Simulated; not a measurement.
# CsNb2Cu2: what a guessed cell relaxes into, part 2 of 3

Where does this trial cell of CsNb2Cu2 go when cell and atoms are let free?

DFT PBE, scalar-relativistic, plane waves, PAW. Earlier steps stand in the parts before.

## Step 5: Relaxation on the finer mesh

The end of the coarse run is the new start.

input.yaml

```yaml
crystal:
  lattice:
    - [4.24747191, 0.0, 0.0]
    - [-2.123735955, 3.6784185759, 0.0]
    - [0.0, 0.0, 35.1685184]
  atoms:
    - { symbol: Cs, position: [0.0, 0.0, 0.2918027852] }
    - { symbol: Nb, position: [0.3333333333, 0.6666666667, 0.1976836391] }
    - { symbol: Nb, position: [0.6666666667, 0.3333333333, 0.1976836391] }
    - { symbol: Cu, position: [0.3333333333, 0.6666666667, 0.3700077252] }
    - { symbol: Cu, position: [0.6666666667, 0.3333333333, 0.3700077252] }
  periodic: [true, true, false]
basis:
  ecutwfc: 420
kpoints:
  mp_grid: { grid: [12, 12, 1] }
hamiltonian:
  xc: pbe
scf:
  occupations: { method: gaussian, width: 0.1 }
output:
  forces: true
  stress: true
  eigenvalues: true
  write_density: true
  write_potential: true
  elf: true
  volumetric_format: npy
relax:
  adjacent_minimum: "off"
  f_tol: 0.01
  max_steps: 80
  cell: { stress_2d_tol: 0.02 }
```

Launch:

```
dft run input.yaml --threads 1 --pin off --max-ram 2560MiB --backend cpu --events-out ev --progress --plain --runs-dir out
```

The program printed:

```text
Warning: RAYON_NUM_THREADS=1 ignored (pool sized by the plan → 1); use --threads N
Engine: dft, x86_64-unknown-linux-gnu
Pseudopotentials: kind: paw
Pseudopotential: Cs, paw, valence charge 9, recommended cutoff 420 eV (normal), Cs.paw
Pseudopotential: Nb, paw, valence charge 13, recommended cutoff 420 eV (normal), Nb.paw
Pseudopotential: Cu, paw, valence charge 19, recommended cutoff 420 eV (normal), Cu.paw
Functional definition: PBE
  parameter kappa = 0.804
  parameter beta = 0.06672455060314922
  exchange = pbe_x(kappa = kappa, mu = beta*pi^2/3)
  correlation = pbe_c(beta = beta)
Crystal: 5 atoms, lattice volume = 549.472 Å³
Basis set: ecut = 420 eV, 10695 PW (Γ), exchange–correlation on 60×60×480 points (8 copies of the dense FFT grid, shifted against one another)
Bands: 44, of which v1, the nominal top of the filled ones, is band 37 counted from 1 (36 counted from 0)
Symmetry: 12 space group operations
Space group: P6mm (ITA 183), of the structure as read, at distance tolerance 8.2e-5 Å
k-points: 19 of 144
Non-local potential: Cs, projectors of the file, l = 0: 3, l = 1: 2, l = 2: 2, l = 3: 2
Non-local potential: Nb, projectors of the file, l = 0: 3, l = 1: 2, l = 2: 2, l = 3: 1
Non-local potential: Cu, projectors of the file, l = 0: 3, l = 1: 2, l = 2: 3, l = 3: 1
PAW form: soft (Blöchl's): semilocal exchange-correlation on the pseudo side does not see the compensation charge
PAW one-centre angular grid: Cs, 194 points (default); XC on 64 Gauss nodes
PAW one-centre angular grid: Nb, 590 points (default); XC on 64 Gauss nodes
PAW one-centre angular grid: Cu, 590 points (default); XC on 64 Gauss nodes
Initial density: superposition of atomic densities (neutral atoms: chi_scale 0, normalization atom), corrected by the library's trained network
Initial wavefunctions: pseudopotential atomic-orbital guess
Functional: x = pbe(κ = 0.804, μ = 0.2195149727645171), c = pbe(β = 0.06672455060314922)
SCF iter   1: F=—  HF=-28017.681998 eV  |F-HF|=—  |Δ(HF+E_count)|=         —  Δρ=7.62e-3  dr2=4.23e0  ethr=1.77e-3  ⟨swp⟩=16.1  Hψ=5484  notcnv=0
preconditioner: auto → LDOS  [metal: Δε(μ)=0.012 eV  Ē_g=4.572 eV  σ=0.100 eV  W_gap=0.07  n_scr=86 (ndim 8)  ℏωp=9.9 eV  f_vac=0.704  D(μ)=5.06/eV (n_scr^D=14)  β→1.0]
SCF iter   2: F=—  HF=-28017.591451 eV  |F-HF|=—  |Δ(HF+E_count)|=   9.05e-2  Δρ=6.69e-3  dr2=1.17e0  ethr=1.77e-3  ⟨swp⟩=3.1  Hψ=1336  notcnv=0  defer=38
SCF iter   3: F=—  HF=-28017.539688 eV  |F-HF|=—  |Δ(HF+E_count)|=   5.18e-2  Δρ=2.78e-3  dr2=4.38e-2  ethr=1.60e-3  ⟨swp⟩=2.6  Hψ=1104  notcnv=0  defer=38
SCF iter   4: F=—  HF=-28017.540433 eV  |F-HF|=—  |Δ(HF+E_count)|=   7.45e-4  Δρ=1.98e-3  dr2=2.16e-2  ethr=6.00e-5  ⟨swp⟩=3.1  Hψ=1651  notcnv=0  defer=37
SCF iter   5: F=—  HF=-28017.538614 eV  |F-HF|=—  |Δ(HF+E_count)|=   1.82e-3  Δρ=4.26e-4  dr2=1.15e-3  ethr=2.96e-5  ⟨swp⟩=2.4  Hψ=1114  notcnv=0  defer=37
SCF iter   6: F=—  HF=-28017.539139 eV  |F-HF|=—  |Δ(HF+E_count)|=   5.25e-4  Δρ=2.23e-4  dr2=4.11e-4  ethr=1.57e-6  ⟨swp⟩=2.9  Hψ=1561  notcnv=0  defer=37
SCF iter   7: F=—  HF=-28017.539228 eV  |F-HF|=—  |Δ(HF+E_count)|=   8.91e-5  Δρ=7.73e-5  dr2=1.01e-4  ethr=5.63e-7  ⟨swp⟩=2.8  Hψ=1467  notcnv=0  defer=37
SCF iter   8: F=—  HF=-28017.539262 eV  |F-HF|=—  |Δ(HF+E_count)|=   3.36e-5  Δρ=3.81e-5  dr2=1.39e-5  ethr=1.38e-7  ⟨swp⟩=2.6  Hψ=1211  notcnv=0  defer=37
SCF iter   9: F=—  HF=-28017.538902 eV  |F-HF|=—  |Δ(HF+E_count)|=   3.60e-4  Δρ=1.38e-5  dr2=2.07e-6  ethr=1.91e-8  ⟨swp⟩=3.0  Hψ=1421  notcnv=0  defer=37
SCF iter  10: F=—  HF=-28017.538904 eV  |F-HF|=—  |Δ(HF+E_count)|=   1.63e-6  Δρ=8.38e-6  dr2=2.66e-7  ethr=2.83e-9  ⟨swp⟩=3.1  Hψ=1540  notcnv=0  defer=36
iter 11 did not close the SCF: its close was put off until two iterations running show no level that it waits for move by more than its bar (scf_convergence_deferred on its scf_iter line)
SCF iter  11: F=-28017.538905 eV  HF=-28017.538904 eV  |F-HF|=2.51e-7  |Δ(HF+E_count)|=   7.50e-7  Δρ=2.54e-6  dr2=1.83e-8  ethr=1.37e-10  ⟨swp⟩=30.5  Hψ=8954  notcnv=0
iter 12 did not close the SCF: its close was put off until two iterations running show no level that it waits for move by more than its bar (scf_convergence_deferred on its scf_iter line)
SCF iter  12: F=-28017.538905 eV  HF=-28017.538905 eV  |F-HF|=6.93e-8  |Δ(HF+E_count)|=   1.87e-7  Δρ=1.05e-6  dr2=3.04e-9  ethr=2.50e-11  ⟨swp⟩=9.7  Hψ=6342  notcnv=0
SCF iter  13: F=-28017.538905 eV  HF=-28017.538905 eV  |F-HF|=2.83e-8  |Δ(HF+E_count)|=   4.15e-8  Δρ=5.75e-7  dr2=1.22e-9  ethr=4.16e-12  ⟨swp⟩=9.8  Hψ=6126  notcnv=0
SCF 1 converged in 13 iterations: F = -28017.538905 eV  dr2 = 1.22e-9
relax step   1: F+E_penalty+E_count = -28017.53890470 eV  Δ(F+E_penalty+E_count) = +0.000e0 eV  max|allowed force component| = 3.280e-2 eV/Å  Δτ_max = 0.0000 Å  P = -0.027 N/m  Ω = 549.472 Å³  fix = [c, alpha, beta]  reactions: c +0.000 N/m  (13 SCF iters, dr2 threshold 1.00e-7 eV, accepted)
Crystal: 5 atoms, lattice volume = 549.300 Å³
Initial density: handed on by an earlier stage of this run
Initial wavefunctions: those handed on with the density
iter 1 solved again at ethr=3.33e-6 eV; its pass at ethr=3.10e-3 eV (dr2=2.43e-3 eV) is discarded
SCF iter   1: F=—  HF=-28017.539752 eV  |F-HF|=—  |Δ(HF+E_count)|=         —  Δρ=3.07e-4  dr2=2.65e-3  ethr=3.33e-6  ⟨swp⟩=3.1  Hψ=3766  notcnv=0
preconditioner: auto → LDOS  [metal: Δε(μ)=0.035 eV  Ē_g=4.652 eV  σ=0.100 eV  W_gap=0.19  n_scr=86 (ndim 8)  ℏωp=9.9 eV  f_vac=0.706  D(μ)=5.99/eV (n_scr^D=14)  β→1.0]
SCF iter   2: F=—  HF=-28017.539591 eV  |F-HF|=—  |Δ(HF+E_count)|=   1.60e-4  Δρ=2.53e-4  dr2=3.53e-3  ethr=3.33e-6  ⟨swp⟩=3.0  Hψ=1541  notcnv=0
SCF iter   3: F=—  HF=-28017.539514 eV  |F-HF|=—  |Δ(HF+E_count)|=   7.70e-5  Δρ=5.52e-5  dr2=1.27e-5  ethr=3.33e-6  ⟨swp⟩=2.1  Hψ=1066  notcnv=0
SCF iter   4: F=—  HF=-28017.539200 eV  |F-HF|=—  |Δ(HF+E_count)|=   3.14e-4  Δρ=6.91e-5  dr2=2.93e-5  ethr=1.74e-8  ⟨swp⟩=4.2  Hψ=2010  notcnv=0
SCF iter   5: F=—  HF=-28017.539197 eV  |F-HF|=—  |Δ(HF+E_count)|=   2.64e-6  Δρ=5.08e-5  dr2=1.00e-5  ethr=1.74e-8  ⟨swp⟩=3.1  Hψ=1785  notcnv=0
SCF iter   6: F=—  HF=-28017.539196 eV  |F-HF|=—  |Δ(HF+E_count)|=   1.08e-6  Δρ=1.50e-5  dr2=8.58e-7  ethr=1.37e-8  ⟨swp⟩=2.9  Hψ=1551  notcnv=0
SCF iter   7: F=—  HF=-28017.539198 eV  |F-HF|=—  |Δ(HF+E_count)|=   1.92e-6  Δρ=4.82e-6  dr2=1.90e-7  ethr=1.17e-9  ⟨swp⟩=2.8  Hψ=1384  notcnv=0
SCF iter   8: F=-28017.539199 eV  HF=-28017.539199 eV  |F-HF|=3.52e-7  |Δ(HF+E_count)|=   7.65e-7  Δρ=2.26e-6  dr2=4.41e-8  ethr=9.21e-11  ⟨swp⟩=19.0  Hψ=8155  notcnv=0
SCF 2 converged in 8 iterations: F = -28017.539199 eV  dr2 = 4.41e-8
relax step   2: F+E_penalty+E_count = -28017.53919935 eV  Δ(F+E_penalty+E_count) = -2.947e-4 eV  max|allowed force component| = 1.633e-2 eV/Å  Δτ_max = 0.0078 Å  P = -0.018 N/m  Ω = 549.300 Å³  energy of the carried Pulay correction = +7.471e-6 eV  fix = [c, alpha, beta]  reactions: c -0.000 N/m  (8 SCF iters, dr2 threshold 6.72e-8 eV, accepted)
Crystal: 5 atoms, lattice volume = 549.104 Å³
iter 1 solved again at ethr=1.62e-6 eV; its pass at ethr=3.10e-3 eV (dr2=1.18e-3 eV) is discarded
SCF iter   1: F=—  HF=-28017.539754 eV  |F-HF|=—  |Δ(HF+E_count)|=         —  Δρ=2.05e-4  dr2=1.32e-3  ethr=1.62e-6  ⟨swp⟩=3.4  Hψ=3839  notcnv=0
preconditioner: auto → LDOS  [metal: Δε(μ)=0.034 eV  Ē_g=4.654 eV  σ=0.100 eV  W_gap=0.19  n_scr=86 (ndim 8)  ℏωp=9.9 eV  f_vac=0.706  D(μ)=6.01/eV (n_scr^D=14)  β→1.0]
SCF iter   2: F=—  HF=-28017.539666 eV  |F-HF|=—  |Δ(HF+E_count)|=   8.73e-5  Δρ=1.97e-4  dr2=1.88e-3  ethr=1.62e-6  ⟨swp⟩=3.0  Hψ=1524  notcnv=0
SCF iter   3: F=—  HF=-28017.539620 eV  |F-HF|=—  |Δ(HF+E_count)|=   4.59e-5  Δρ=4.70e-5  dr2=7.37e-6  ethr=1.62e-6  ⟨swp⟩=2.3  Hψ=1050  notcnv=0
SCF iter   4: F=—  HF=-28017.539294 eV  |F-HF|=—  |Δ(HF+E_count)|=   3.26e-4  Δρ=5.89e-5  dr2=2.67e-5  ethr=1.01e-8  ⟨swp⟩=4.5  Hψ=2216  notcnv=0
SCF iter   5: F=—  HF=-28017.539293 eV  |F-HF|=—  |Δ(HF+E_count)|=   9.27e-7  Δρ=3.20e-5  dr2=4.42e-6  ethr=1.01e-8  ⟨swp⟩=2.6  Hψ=1505  notcnv=0
SCF iter   6: F=—  HF=-28017.539293 eV  |F-HF|=—  |Δ(HF+E_count)|=   3.12e-7  Δρ=1.26e-5  dr2=9.14e-7  ethr=6.06e-9  ⟨swp⟩=3.1  Hψ=1647  notcnv=0
SCF iter   7: F=—  HF=-28017.539294 eV  |F-HF|=—  |Δ(HF+E_count)|=   1.14e-6  Δρ=5.50e-6  dr2=1.84e-7  ethr=1.25e-9  ⟨swp⟩=2.6  Hψ=1436  notcnv=0
SCF iter   8: F=—  HF=-28017.539294 eV  |F-HF|=—  |Δ(HF+E_count)|=   4.75e-7  Δρ=2.02e-6  dr2=3.50e-8  ethr=2.51e-10  ⟨swp⟩=2.7  Hψ=1473  notcnv=0
SCF iter   9: F=-28017.539295 eV  HF=-28017.539295 eV  |F-HF|=6.72e-8  |Δ(HF+E_count)|=   1.73e-7  Δρ=7.61e-7  dr2=1.71e-9  ethr=2.28e-11  ⟨swp⟩=17.5  Hψ=7661  notcnv=0
SCF 3 converged in 9 iterations: F = -28017.539295 eV  dr2 = 1.71e-9
relax step   3: F+E_penalty+E_count = -28017.53929474 eV  Δ(F+E_penalty+E_count) = -9.538e-5 eV  max|allowed force component| = 1.590e-4 eV/Å  Δτ_max = 0.0075 Å  P = -0.003 N/m  Ω = 549.104 Å³  energy of the carried Pulay correction = +1.599e-5 eV  fix = [c, alpha, beta]  reactions: c -0.000 N/m  (9 SCF iters, dr2 threshold 1.67e-8 eV, accepted)
Initial wavefunctions: pseudopotential atomic-orbital guess (no wavefunctions were taken with the density)
iter 1 solved again at ethr=1.97e-5 eV; its pass at ethr=3.10e-3 eV (dr2=1.44e-2 eV) is discarded
SCF iter   1: F=—  HF=-28017.539635 eV  |F-HF|=—  |Δ(HF+E_count)|=         —  Δρ=6.64e-6  dr2=2.20e-7  ethr=1.97e-5  ⟨swp⟩=3.5  Hψ=7698  notcnv=0
eigensolver tolerance schedule: the retry pair's looser diagonalisation over-reported the residual by 65338.09 of it (diagonalisation noise at an unbounded share of the residual, at the tolerance the schedule requests for it); recorded, not acted on — ethr = c·dr2/N_el stays at c = 1.0e-1
preconditioner: auto → LDOS  [metal: Δε(μ)=0.035 eV  Ē_g=4.654 eV  σ=0.100 eV  W_gap=0.19  n_scr=86 (ndim 8)  ℏωp=9.9 eV  f_vac=0.706  D(μ)=6.01/eV (n_scr^D=14)  β→1.0]
SCF iter   2: F=—  HF=-28017.539276 eV  |F-HF|=—  |Δ(HF+E_count)|=   3.58e-4  Δρ=8.30e-6  dr2=3.58e-7  ethr=3.01e-10  ⟨swp⟩=7.1  Hψ=3775  notcnv=0
SCF iter   3: F=—  HF=-28017.539276 eV  |F-HF|=—  |Δ(HF+E_count)|=   1.69e-7  Δρ=4.79e-6  dr2=8.27e-8  ethr=3.01e-10  ⟨swp⟩=2.4  Hψ=1234  notcnv=0
SCF iter   4: F=—  HF=-28017.539276 eV  |F-HF|=—  |Δ(HF+E_count)|=   1.12e-8  Δρ=3.28e-6  dr2=4.66e-8  ethr=1.13e-10  ⟨swp⟩=2.9  Hψ=1372  notcnv=0
SCF iter   5: F=—  HF=-28017.539276 eV  |F-HF|=—  |Δ(HF+E_count)|=   1.85e-8  Δρ=2.05e-6  dr2=2.07e-8  ethr=6.38e-11  ⟨swp⟩=1.6  Hψ=987  notcnv=0
SCF iter   6: F=—  HF=-28017.539276 eV  |F-HF|=—  |Δ(HF+E_count)|=   7.94e-9  Δρ=1.05e-6  dr2=5.08e-9  ethr=2.84e-11  ⟨swp⟩=2.4  Hψ=1187  notcnv=0
SCF iter   7: F=—  HF=-28017.539276 eV  |F-HF|=—  |Δ(HF+E_count)|=   5.61e-9  Δρ=7.69e-7  dr2=2.59e-9  ethr=6.95e-12  ⟨swp⟩=2.0  Hψ=1159  notcnv=0
SCF iter   8: F=—  HF=-28017.539276 eV  |F-HF|=—  |Δ(HF+E_count)|=   1.79e-9  Δρ=3.25e-7  dr2=4.67e-10  ethr=3.55e-12  ⟨swp⟩=2.4  Hψ=1293  notcnv=0
SCF iter   9: F=—  HF=-28017.539276 eV  |F-HF|=—  |Δ(HF+E_count)|=   1.80e-9  Δρ=2.45e-7  dr2=2.81e-10  ethr=1.00e-12  ⟨swp⟩=2.1  Hψ=1167  notcnv=0
SCF iter  10: F=—  HF=-28017.539276 eV  |F-HF|=—  |Δ(HF+E_count)|=  9.31e-10  Δρ=4.58e-8  dr2=1.41e-11  ethr=1.00e-12  ⟨swp⟩=1.9  Hψ=1055  notcnv=0
SCF iter  11: F=—  HF=-28017.539276 eV  |F-HF|=—  |Δ(HF+E_count)|=  3.60e-10  Δρ=2.06e-8  dr2=4.41e-12  ethr=1.00e-12  ⟨swp⟩=1.2  Hψ=867  notcnv=0
SCF iter  12: F=-28017.539276 eV  HF=-28017.539276 eV  |F-HF|=2.00e-10  |Δ(HF+E_count)|=  1.93e-10  Δρ=2.64e-8  dr2=2.75e-12  ethr=1.00e-12  ⟨swp⟩=14.4  Hψ=5538  notcnv=0
SCF 4 converged in 12 iterations: F = -28017.539276 eV  dr2 = 2.75e-12
relax step   4: F+E_penalty+E_count = -28017.53927637 eV  Δ(F+E_penalty+E_count) = +1.836e-5 eV  max|allowed force component| = 1.478e-4 eV/Å  Δτ_max = 0.0000 Å  P = -0.003 N/m  Ω = 549.104 Å³  fix = [c, alpha, beta]  reactions: c -0.000 N/m  stress off target by 3.00e-3 N/m on what of the cell is left free  SCF on the basis re-selected at this cell (its energy is not comparable with the rows above)  (12 SCF iters)
basis re-selected at this cell: Δ(F+E_penalty+E_count) = +1.836e-5 eV, ΔP = +0.000 N/m vs the last step (what re-selecting the basis moved, of the pressure what is left beyond the Pulay correction that the steps carried, after the strain that the cell walked since its last selection, with what the two solves' SCF thresholds leave and, on support functions, any second-order correction that the steps lacked; it is no measure of the basis error at this ecutwfc). This SCF's stress stands 3.00e-3 N/m from its target on what of the cell is left free (relax.cell.stress_2d_tol is 2.00e-2 N/m) and its largest allowed force component is 1.48e-4 eV/Å (relax.f_tol is 1.00e-2 eV/Å): within both
SCF converged after 12 iterations
Free energy (F): -28017.539276 eV
Harris-Foulkes:  -28017.539276 eV  (|F-HF|=2.00e-10)
Internal energy: -28017.509240 eV  (E = F + TS)
E sigma→0 (E₀):  -28017.524258 eV
Entropy (-TS):   -0.030036 eV (-6.007 meV/atom)
Fermi energy:    -4.296672 eV
--- Per-component energies (eV) ---
  E_band       = -2315.155846
  E_kinetic    = 1535.125835
  E_local      = -187858.634165  (includes V_loc(G=0)·N_el)
  E_nonlocal   = 1070.883505
  E_hartree    = 92437.098795
  E_xc         = -696.368968
  E_vxc        = -772.404090  (∫ρ·V_xc dr)
  E_paw        = -14553.387397  (= ΣΔE_a)
  E_vpaw       = -1164.324854  (= ΣTr[D̂ρ^β])
  E_aug_tail   = 0.000593  (compensation charges beyond the density's cutoff)
  E_ewald      = 80047.772563
  E_smearing   = -0.030036  (= −TS)
  E_closure    = 0.000000  (closes the sum)
  Σ components = -28017.539276   (vs F -28017.539276, Δ=0.00e0)
--- Forces (eV/Å), atoms counted from 1 ---
  atom   1  Cs    -0.00000000    -0.00000000     0.00014789
  atom   2  Nb     0.00000000    -0.00000000    -0.00013896
  atom   3  Nb    -0.00000000     0.00000000    -0.00013896
  atom   4  Cu     0.00000000     0.00000000     0.00006521
  atom   5  Cu     0.00000000    -0.00000000     0.00006521
  max |Σ_I F_I| component: 4.08e-7 eV/Å
--- 2D stress c σ (N/m, compression-positive) ---
       -0.003003      -0.000000       0.000000
       -0.000000      -0.003003       0.000000
        0.000000       0.000000      -0.000000
  P = ½ c Tr σ = -0.0030 N/m
--- Band table (eV; the first three rows and the last of 19) ---
  k-point 0: bands = ["-115.8991", "-115.8866", "-73.3595", "-73.3595", "-73.2971", "-73.2971", "-73.1994", "-73.1872", "-58.5021", "-57.7256", "-35.3078", "-35.3078", "-34.6565", "-34.0332", "-33.3203", "-33.3203", "-26.6089", "-13.5172", "-13.0656", "-13.0656", "-8.6024", "-7.2383", "-6.4221", "-6.4221", "-6.3534", "-6.3534", "-6.3181", "-6.2208", "-6.2208", "-5.6409", "-5.6294", "-5.6294", "-5.2400", "-4.6967", "-4.6967", "-4.0487", "-3.5016", "-3.5016", "-2.8230", "-2.6431", "-2.6431", "-1.4826", "-1.0909", "-1.0909"]
  k-point 1: bands = ["-115.8989", "-115.8867", "-73.3597", "-73.3586", "-73.2979", "-73.2968", "-73.1993", "-73.1874", "-58.4910", "-57.7381", "-35.3207", "-35.2832", "-34.6474", "-34.0430", "-33.3443", "-33.3035", "-26.6019", "-13.5005", "-13.1441", "-13.0816", "-8.5281", "-7.1293", "-6.4898", "-6.4847", "-6.3681", "-6.3589", "-6.2976", "-6.1536", "-6.1280", "-5.6559", "-5.6480", "-5.6205", "-5.1841", "-4.7502", "-4.7055", "-4.0013", "-3.9011", "-3.7754", "-2.8384", "-2.3529", "-2.3225", "-1.4612 (-1.4612°)", "-1.1783", "-0.9955"]
  k-point 2: bands = ["-115.8983", "-115.8873", "-73.3605", "-73.3562", "-73.3003", "-73.2960", "-73.1987", "-73.1879", "-58.4587", "-57.7741", "-35.3549", "-35.2130", "-34.6208", "-34.0713", "-33.4129", "-33.2586", "-26.5829", "-13.4553", "-13.3470", "-13.1246", "-8.3167", "-6.8166", "-6.6117", "-6.5792", "-6.3939", "-6.3583", "-6.2428", "-6.0481", "-5.9620", "-5.7113", "-5.6674", "-5.5974", "-5.0868", "-4.8856", "-4.7549", "-4.5873", "-4.2122", "-3.7634", "-2.8195", "-2.0473", "-1.7409 (-1.7409°)", "-1.6661 (-1.6660°)", "-1.3177", "-0.9466"]
  k-point 18: bands = ["-115.8928", "-115.8928", "-73.3655", "-73.3283", "-73.3283", "-73.2910", "-73.1933", "-73.1933", "-58.1254", "-58.1254", "-35.5768", "-34.3501", "-34.3501", "-34.3128", "-34.3128", "-32.9763", "-26.4897", "-13.7812", "-13.7812", "-13.2244", "-7.0845", "-7.0301", "-6.8465", "-6.8465", "-6.5630", "-6.1302", "-6.1302", "-5.9032", "-5.8888", "-5.8888", "-5.4680", "-5.1399", "-4.7921", "-4.7921", "-4.2825", "-4.2825", "-3.9892", "-3.9892", "-3.5373", "-3.5373", "-3.2259", "-1.2814", "-0.8362", "-0.8362"]
  ° read free of the cell's end (the report's vacuum.weakly_bound_levels)
--- Relaxed structure (3 steps of the walk, 3 accepted, 1 SCFs on fresh bases) ---
  F+E_penalty+E_count = -28017.53927637 eV   max|allowed force component| = 1.478e-4 eV/Å   (the final SCF, on the basis selected at the relaxed cell)
  cell:  # Å, volume = 549.1042 Å³
    - [4.246049141562276, 0.0, 4.473099401810034e-130]
    - [-2.123024570781138, 3.6771864223100392, 5.876552005186886e-131]
    - [3.703668486839509e-129, 2.7001576898166735e-129, 35.1685184]
  atoms:
    - { symbol: Cs, position: [1.7676935978419695e-33, 1.2984673069454074e-33, 0.2922378113941821] }
    - { symbol: Nb, position: [0.3333333333333333, 0.6666666666666666, 0.19735146869277015] }
    - { symbol: Nb, position: [0.6666666666666666, 0.3333333333333333, 0.19735146869277015] }
    - { symbol: Cu, position: [0.3333333333333333, 0.6666666666666666, 0.37012238251013885] }
    - { symbol: Cu, position: [0.6666666666666666, 0.3333333333333333, 0.37012238251013885] }
```

Run time: 3.6 min. Hardware: 1 thread of AMD EPYC 7R43 (Zen 3), shared host; peak memory 0.9 GiB.

Relaxation path:

| step | energy from step 1 (eV/cell) | largest force component (eV/Å) | area (Å²) |
| --- | --- | --- | --- |
| 1 | 0.0000 | 0.0328 | 15.624 |
| 2 | -0.0003 | 0.0163 | 15.619 |
| 3 | -0.0004 | 0.0002 | 15.614 |
| 4 | -0.0004 | 0.0001 | 15.614 |

Step 1 is the start. The plane-wave basis is chosen anew at step 4, where the geometry repeats and the energy can jump.

|  | before | after |
| --- | --- | --- |
| a (Å) | 4.247 | 4.246 |
| b (Å) | 4.247 | 4.246 |
| γ (°) | 120.0 | 120.0 |
| area (Å²/atom) | 3.12 | 3.12 |
| thickness between outermost nuclei (Å) | 6.06 | 6.08 |
| shortest distance (Å) | 2.452 | 2.451 |
| layer group | p6mm (No. 77) | p6mm (No. 77) |

Density in a lattice plane of the grid's cell (edges 4.25 and 35.17 Å, at 0.333 of the third edge), which holds Nb and Cu.

Ten even steps from '0' (0.00 e/Å³) to '9' (4.78 e/Å³):
```
000000
000000
000000
000000
000000
000000
000000
000000
000000
000000
000000
000000
000040
000000
000000
000494
000000
000000
000000
000000
```
Columns run along the first of these edges and rows up along the second, over one cell in 6 and 20 even steps from the bottom left corner. Atoms in the plane (fractional): Nb at (0.67, 0.20), Cu at (0.67, 0.37).

ELF in the same plane.

Values, 12 rows by 6 columns:
```
0.00 0.00 0.00 0.00 0.00 0.00
0.00 0.00 0.00 0.00 0.00 0.00
0.00 0.00 0.00 0.00 0.00 0.00
0.00 0.00 0.00 0.00 0.00 0.00
0.00 0.00 0.00 0.00 0.00 0.00
0.00 0.00 0.00 0.00 0.00 0.00
0.09 0.08 0.10 0.13 0.13 0.13
0.11 0.08 0.11 0.23 0.26 0.22
0.13 0.08 0.13 0.24 0.17 0.23
0.38 0.20 0.37 0.16 0.19 0.16
0.00 0.00 0.00 0.00 0.00 0.00
0.00 0.00 0.00 0.00 0.00 0.00
```
Columns run along the first of these edges and rows up along the second, over one cell in 6 and 12 even steps from the bottom left corner. Atoms in the plane (fractional): Nb at (0.67, 0.20), Cu at (0.67, 0.37).

Both are smooth fields of the valence electrons: close to the nuclei they are not physical.

Maxima of ELF outside the ion cores: 0.60 outside the outer layer, 1.9 Å from Nb.

[end of part 2 of 3]
